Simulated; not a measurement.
# TiBr: a trial structure relaxed, part 2 of 2

The task: take a trial cell of TiBr to zero force and stress.

DFT PBE, scalar-relativistic, plane waves, PAW.

## 5. Relaxation repeated from the relaxed cell

Contents of input.yaml:

```yaml
crystal:
  lattice:
    - [0.0, 2.9956585273, 2.9956585273]
    - [2.9956585273, 0.0, 2.9956585273]
    - [2.9956585273, 2.9956585273, 0.0]
  atoms:
    - { symbol: Ti, position: [0.75, 0.75, 0.75], spin: 1.82 }
    - { symbol: Br, position: [0.0, 0.0, 0.0] }
basis:
  ecutwfc: 420
kpoints:
  mp_grid: { grid: [16, 16, 16] }
hamiltonian:
  xc: pbe
scf:
  occupations: { method: gaussian, width: 0.1 }
output:
  forces: true
  stress: true
  eigenvalues: true
  populations: true
magnetization:
  spin_polarized: true
relax:
  adjacent_minimum: "off"
  f_tol: 0.01
  max_steps: 80
  cell: { stress_tol: 0.05 }
```

The run is started by

```sh
dft run input.yaml --threads 1 --pin off --max-ram 2560MiB --backend cpu --events-out ev --progress --plain --runs-dir out
```

Standard output, cut to the lines that bear on the results:

```text
Warning: RAYON_NUM_THREADS=1 ignored (pool sized by the plan → 1); use --threads N
[...]
Pseudopotentials: kind: paw
Pseudopotential: Ti, paw, valence charge 12, recommended cutoff 420 eV (normal), Ti.paw
Pseudopotential: Br, paw, valence charge 7, recommended cutoff 420 eV (normal), Br.paw
Functional definition: PBE
[...]
Crystal: 2 atoms, lattice volume = 53.766 Å³
Basis set: ecut = 420 eV, 1067 PW (Γ), exchange–correlation on 60×60×60 points (8 copies of the dense FFT grid, shifted against one another)
Bands: 15, of which v1, the nominal top of the filled ones, is band 10 counted from 1 (9 counted from 0)
Symmetry: 24 space group operations
Space group: F-43m (ITA 216), of the structure as read, at distance tolerance 3.8e-5 Å
Magnetic group: BNS 216.74 (UNI 1576), of the structure as read, at distance tolerance 3.8e-5 Å
k-points: 145 of 4096 (time reversal used)
[...]
        0.012251       0.000000      -0.000000
        0.000000       0.012251       0.000000
       -0.000000       0.000000       0.012251
  P = ⅓ Tr σ = 0.0123 GPa (0.123 kbar)
--- Band table (eV; the first three rows and the last of 290) ---
  k-point 0 ↑: bands = ["-49.5783", "-25.9424", "-25.9424", "-25.9424", "-10.1303", "1.9039", "1.9039", "1.9039", "6.6355", "7.4906", "7.4906", "9.9207", "9.9207", "9.9207", "12.9710"]
[...]
--- Relaxed structure (1 steps of the walk, 1 accepted, 1 SCFs on fresh bases) ---
  F+E_penalty+E_count = -5282.72004087 eV   max|allowed force component| = 3.238e-17 eV/Å   (the final SCF, on the basis selected at the relaxed cell)
  cell:  # Å, volume = 53.7659 Å³
    - [0.0, 2.9956585273, 2.9956585273]
    - [2.9956585273, 0.0, 2.9956585273]
    - [2.9956585273, 2.9956585273, 0.0]
  atoms:
    - { symbol: Ti, position: [0.75, 0.75, 0.75] }
    - { symbol: Br, position: [0.0, 0.0, 0.0] }
--- Löwdin populations: 2 sites ---
  site symbol       q [e]    m [muB]
     0     Ti     11.6297     2.3611
     1     Br      7.0857    -0.0311
  spilling = 0.014978 (of n_electrons = 19.000000)
```

Wall time 54 s (1 thread of Arm Neoverse V2, shared host); peak memory 0.55 GiB.

The steps of the relaxation:

```csv
step,energy from step 1 (eV/cell),largest force component (eV/Å),pressure (GPa),volume (Å³)
1,0.0000,0.0000,0.01,53.77
2,0.0000,0.0000,0.01,53.77
```

Step 1 is the start. Step 2 repeats the geometry before it on a plane-wave basis chosen anew for that cell, so its energy need not be comparable with the rows above.

Lengths and angles in the start's conventional setting:

|  | before | after | change |
| --- | --- | --- | --- |
| a (Å) | 5.991 | 5.991 | 0.0 % |
| b (Å) | 5.991 | 5.991 | 0.0 % |
| c (Å) | 5.991 | 5.991 | 0.0 % |
| volume (Å³/atom) | 26.88 | 26.88 | 0.0 % |
| shortest distance (Å) | 2.594 | 2.594 | 0.0 % |
| space group (0.01 Å) | F-43m | F-43m | same |

The run keeps the 24 symmetry operations of the start, so it could not have lowered the symmetry.

By site:

| atom | moment in the atom's sphere (μB) | Löwdin electrons |
| --- | --- | --- |
| Ti1 | 1.65 | 11.63 |
| Br2 | 0.02 | 7.09 |

The Löwdin counts miss 0.28 of the 19 electrons, which the atomic orbitals do not span, so they are no charges.

## 6. Changed: xc rpbe, ecutwfc left out

Contents of input.yaml:

```yaml
crystal:
  lattice:
    - [0.0, 2.9956585273, 2.9956585273]
    - [2.9956585273, 0.0, 2.9956585273]
    - [2.9956585273, 2.9956585273, 0.0]
  atoms:
    - { symbol: Ti, position: [0.75, 0.75, 0.75], spin: 1.82 }
    - { symbol: Br, position: [0.0, 0.0, 0.0] }
kpoints:
  mp_grid: { grid: [16, 16, 16] }
hamiltonian:
  xc: rpbe
scf:
  occupations: { method: gaussian, width: 0.1 }
output:
  forces: true
  eigenvalues: true
  stress: true
magnetization:
  spin_polarized: true
```

The run is started by

```sh
dft run input.yaml --threads 1 --pin off --max-ram 2560MiB --backend cpu --events-out ev --progress --plain --runs-dir out
```

Standard output:

```text
Warning: RAYON_NUM_THREADS=1 ignored (pool sized by the plan → 1); use --threads N
[... 4 set-up lines as earlier in the session ...]
Functional definition: RPBE
[... 2 set-up lines as earlier in the session ...]
  exchange = rpbe_x(kappa = kappa, mu = beta*pi^2/3)
[... 1 set-up line as earlier in the session ...]
Crystal: 2 atoms, lattice volume = 53.766 Å³
Basis set: ecut = 420 eV, 1067 PW (Γ), exchange–correlation on 60×60×60 points (8 copies of the dense FFT grid, shifted against one another)
Bands: 15, of which v1, the nominal top of the filled ones, is band 10 counted from 1 (9 counted from 0)
[... 2 set-up lines as earlier in the session ...]
Magnetic group: BNS 216.74 (UNI 1576), of the structure as read, at distance tolerance 3.8e-5 Å
k-points: 145 of 4096 (time reversal used)
[... 3 set-up lines as earlier in the session ...]
PAW frozen core: Ti, regenerated for the run's functional, and the local potential with it (the file was generated under x = pbe(κ = 0.804, μ = 0.2195149727645171), c = pbe(β = 0.06672455060314922))
PAW frozen core: Br, regenerated for the run's functional, and the local potential with it (the file was generated under x = pbe(κ = 0.804, μ = 0.2195149727645171), c = pbe(β = 0.06672455060314922))
[... 3 set-up lines as earlier in the session ...]
Starting moments: Σ|m| = 1.82 μB on 1 of 2 sites
[... 1 set-up line as earlier in the session ...]
Functional: x = rpbe, c = pbe(β = 0.06672455060314922)
SCF iter   1: F=—  HF=-5293.373276 eV  |F-HF|=—  |Δ(HF+E_count)|=         —  Δρ=7.67e-2 (↑7.67e-2 ↓2.45e-2)  dr2=7.49e0  dr2_m=4.58e-1  M=2.651 μB ∫|m|=2.727 μB  β_m=0.30  ethr=3.10e-3  ⟨swp⟩=5.6  Hψ=23799  notcnv=0
Mixer restart at iter 1: flushing history
preconditioner: auto → Kerker (q_TF=auto, 2.294 Å⁻¹)  [metal: Δε(μ)=0.010 eV  Ē_g=8.302 eV  σ=0.100 eV  W_gap=0.06  n_scr=14 (ndim 8)  ℏωp=16.8 eV  f_vac=0.000  D(μ)=1.59/eV (n_scr^D=14)]
spin=Collinear: Kerker preconditioning applied to the charge; magnetization (m = ρ↑ − ρ↓) channel mixes plain (no charge-response kernel on spin).
SCF iter   2: F=—  HF=-5293.504586 eV  |F-HF|=—  |Δ(HF+E_count)|=   1.31e-1  Δρ=3.94e-2 (↑3.94e-2 ↓1.83e-2)  dr2=2.75e0  dr2_m=1.02e-1  M=2.553 μB ∫|m|=2.611 μB  β_m=0.47  ethr=3.10e-3  ⟨swp⟩=2.7  Hψ=10898  notcnv=0  defer=213
SCF iter   3: F=—  HF=-5293.406084 eV  |F-HF|=—  |Δ(HF+E_count)|=   9.85e-2  Δρ=1.16e-2 (↑1.16e-2 ↓8.37e-3)  dr2=1.73e-1  dr2_m=1.86e-2  M=2.524 μB ∫|m|=2.570 μB  β_m=0.70  ethr=3.10e-3  ⟨swp⟩=3.1  Hψ=10837  notcnv=0  defer=210
SCF iter   4: F=—  HF=-5293.377898 eV  |F-HF|=—  |Δ(HF+E_count)|=   2.82e-2  Δρ=5.16e-3 (↑5.16e-3 ↓2.15e-3)  dr2=1.92e-2  dr2_m=3.07e-3  M=2.592 μB ∫|m|=2.641 μB  β_m=0.85  ethr=9.12e-4  ⟨swp⟩=2.2  Hψ=8235  notcnv=0  defer=207
SCF iter   5: F=—  HF=-5293.396596 eV  |F-HF|=—  |Δ(HF+E_count)|=   1.87e-2  Δρ=1.23e-3 (↑1.23e-3 ↓9.60e-4)  dr2=1.20e-3  dr2_m=4.36e-4  M=2.657 μB ∫|m|=2.709 μB  β_m=0.93  ethr=1.01e-4  ⟨swp⟩=2.5  Hψ=8327  notcnv=0  defer=207
SCF iter   6: F=—  HF=-5293.399529 eV  |F-HF|=—  |Δ(HF+E_count)|=   2.93e-3  Δρ=1.09e-3 (↑1.09e-3 ↓5.29e-4)  dr2=4.95e-4  dr2_m=2.81e-4  M=2.702 μB ∫|m|=2.753 μB  β_m=0.96  ethr=6.30e-6  ⟨swp⟩=2.0  Hψ=5961  notcnv=0  defer=207
SCF iter   7: F=—  HF=-5293.400733 eV  |F-HF|=—  |Δ(HF+E_count)|=   1.20e-3  Δρ=3.63e-4 (↑3.57e-4 ↓3.63e-4)  dr2=2.17e-5  dr2_m=5.77e-5  M=2.749 μB ∫|m|=2.799 μB  β_m=0.98  ethr=2.61e-6  ⟨swp⟩=2.5  Hψ=7247  notcnv=0  defer=207
SCF iter   8: F=—  HF=-5293.401144 eV  |F-HF|=—  |Δ(HF+E_count)|=   4.11e-4  Δρ=2.18e-4 (↑1.65e-4 ↓2.18e-4)  dr2=1.25e-5  dr2_m=1.63e-5  M=2.785 μB ∫|m|=2.834 μB  β_m=0.99  ethr=1.14e-7  ⟨swp⟩=2.6  Hψ=7399  notcnv=0  defer=207
SCF iter   9: F=—  HF=-5293.401292 eV  |F-HF|=—  |Δ(HF+E_count)|=   1.48e-4  Δρ=1.13e-4 (↑8.40e-5 ↓1.13e-4)  dr2=8.09e-6  dr2_m=3.89e-6  M=2.804 μB ∫|m|=2.853 μB  β_m=1.00  ethr=6.59e-8  ⟨swp⟩=2.5  Hψ=7516  notcnv=0  defer=207
SCF iter  10: F=—  HF=-5293.401383 eV  |F-HF|=—  |Δ(HF+E_count)|=   9.08e-5  Δρ=1.91e-5 (↑1.91e-5 ↓1.59e-5)  dr2=7.62e-7  dr2_m=4.44e-8  M=2.826 μB ∫|m|=2.874 μB  β_m=1.00  ethr=4.26e-8  ⟨swp⟩=2.8  Hψ=7689  notcnv=0  defer=207
SCF iter  11: F=—  HF=-5293.401386 eV  |F-HF|=—  |Δ(HF+E_count)|=   3.58e-6  Δρ=9.93e-6 (↑9.93e-6 ↓7.26e-6)  dr2=5.79e-8  dr2_m=2.81e-8  M=2.828 μB ∫|m|=2.877 μB  β_m=1.00  ethr=4.01e-9  ⟨swp⟩=2.5  Hψ=7511  notcnv=0  defer=207
SCF iter  12: F=-5293.401387 eV  HF=-5293.401387 eV  |F-HF|=9.49e-9  |Δ(HF+E_count)|=   3.18e-7  Δρ=2.98e-6 (↑2.73e-6 ↓2.98e-6)  dr2=2.97e-9  dr2_m=3.58e-9  M=2.830 μB ∫|m|=2.879 μB  ethr=3.05e-10  ⟨swp⟩=6.7  Hψ=23521  notcnv=0
SCF 1 converged in 12 iterations: F = -5293.401387 eV  dr2 = 2.97e-9
SCF converged after 12 iterations
Magnetization: 2.8300 μB (10.9150 up, 8.0850 down)
Absolute magnetization: 2.8785 μB (∫|ρ↑−ρ↓|, with the PAW one-centre terms)
Spin contamination: 0.0094 ħ² per cell (⟨S²⟩ above its minimum at these occupations)
Per-site moments (μB) at R_I (Å): [(1.7921913211704719, 1.0701555091034276), (0.020829742435269694, 1.0701555091034276)]
Free energy (F): -5293.401387 eV
Harris-Foulkes:  -5293.401387 eV  (|F-HF|=9.49e-9)
Internal energy: -5293.394120 eV  (E = F + TS)
E sigma→0 (E₀):  -5293.397753 eV
Entropy (-TS):   -0.007266 eV (-3.633 meV/atom)
Fermi energy:    8.283298 eV
--- Per-component energies (eV) ---
  E_band       = -233.379953
  E_kinetic    = 408.620019
  E_local      = -1466.017671  (includes V_loc(G=0)·N_el)
  E_nonlocal   = 83.021525
  E_hartree    = 576.136300
  E_xc         = -362.140832
  E_vxc        = -224.466126  (∫ρ·V_xc dr)
  E_paw        = -3307.634430  (= ΣΔE_a)
  E_vpaw       = -186.808776  (= ΣTr[D̂ρ^β])
  E_aug_tail   = 0.000112  (compensation charges beyond the density's cutoff)
  E_ewald      = -1225.267380
  E_core_change = -0.111763  (= ΣΔE_core)
  E_smearing   = -0.007266  (= −TS)
  E_closure    = -0.000000  (closes the sum)
  Σ components = -5293.401387   (vs F -5293.401387, Δ=0.00e0)
--- Forces (eV/Å), atoms counted from 1 ---
  atom   1  Ti    -0.00000000     0.00000000    -0.00000000
  atom   2  Br    -0.00000000     0.00000000    -0.00000000
  max |Σ_I F_I| component: 2.08e-16 eV/Å
--- Stress (GPa, compression-positive) ---
        3.108989      -0.000000      -0.000000
       -0.000000       3.108989       0.000000
       -0.000000       0.000000       3.108989
  P = ⅓ Tr σ = 3.1090 GPa (31.090 kbar)
--- Band table (eV; the first three rows and the last of 290) ---
  k-point 0 ↑: bands = ["-49.6041", "-25.9136", "-25.9136", "-25.9136", "-9.9630", "2.0227", "2.0227", "2.0227", "6.6456", "7.5535", "7.5535", "10.0150", "10.0150", "10.0150", "13.0539"]
  k-point 1 ↑: bands = ["-49.6041", "-25.9144", "-25.9137", "-25.9137", "-9.9529", "1.9517", "2.0254", "2.0254", "6.7775", "7.5442", "7.5442", "9.9395", "9.9990", "9.9990", "12.9491"]
  k-point 2 ↑: bands = ["-49.6040", "-25.9169", "-25.9140", "-25.9140", "-9.9242", "1.7667", "2.0327", "2.0327", "7.1350", "7.5234", "7.5234", "9.7329", "9.9445", "9.9445", "12.6860"]
  k-point 144 ↓: bands = ["-47.8440", "-24.1491", "-24.1364", "-24.1331", "-9.5667", "1.6960", "1.7089", "2.2203", "8.2599", "9.1689", "10.2551", "10.3630", "10.9733", "13.4146", "14.1388"]
```

It took 26 s on 1 thread of Arm Neoverse V2, shared host; peak memory 0.53 GiB.

| run | ending | energy change | pressure (GPa) | gap (eV) | abs. moment (μB) | force (eV/Å) | cycles | time |
| --- | --- | --- | --- | --- | --- | --- | --- | --- |
| step 5 | converged | - | 0.0 | 0.00 | 2.52 | 0.00 | - | 54 s |
| variant | converged | not comparable | 3.1 | 0.00 | 2.88 | 0.00 | 12 | 26 s |

A change of functional puts the total energy on another scale; the pressure goes from 0.0 to 3.1 GPa and the absolute moment goes from 2.52 to 2.88 μB. At this fixed cell a higher pressure means that this functional prefers a larger volume than the reference.

## 7. Results

What follows sums up all 2 parts. Changes of volume or cell count from the first structure of part 1.

| quantity | value |
| --- | --- |
| symmetry at the end (tolerance 0.05 Å) | space group F-43m (No. 216) |
| conventional cell | a = 5.991 Å, b = 5.991 Å, c = 5.991 Å, α = 90.00°, β = 90.00°, γ = 90.00° |
| volume | 26.88 Å³/atom |
| energy over the elements | +0.07 eV/atom |
| gap on the mesh | none (metal) |
| total moment | 2.48 μB/cell |

The space group F-43m (No. 216) is kept, and the volume per atom shrinks by 12.0 % from the first guess. The formation energy is positive, so the separate elements lie lower. No finished test with a distortion of lower symmetry is shown, so the end may be a saddle point. Other magnetic orders were not searched.
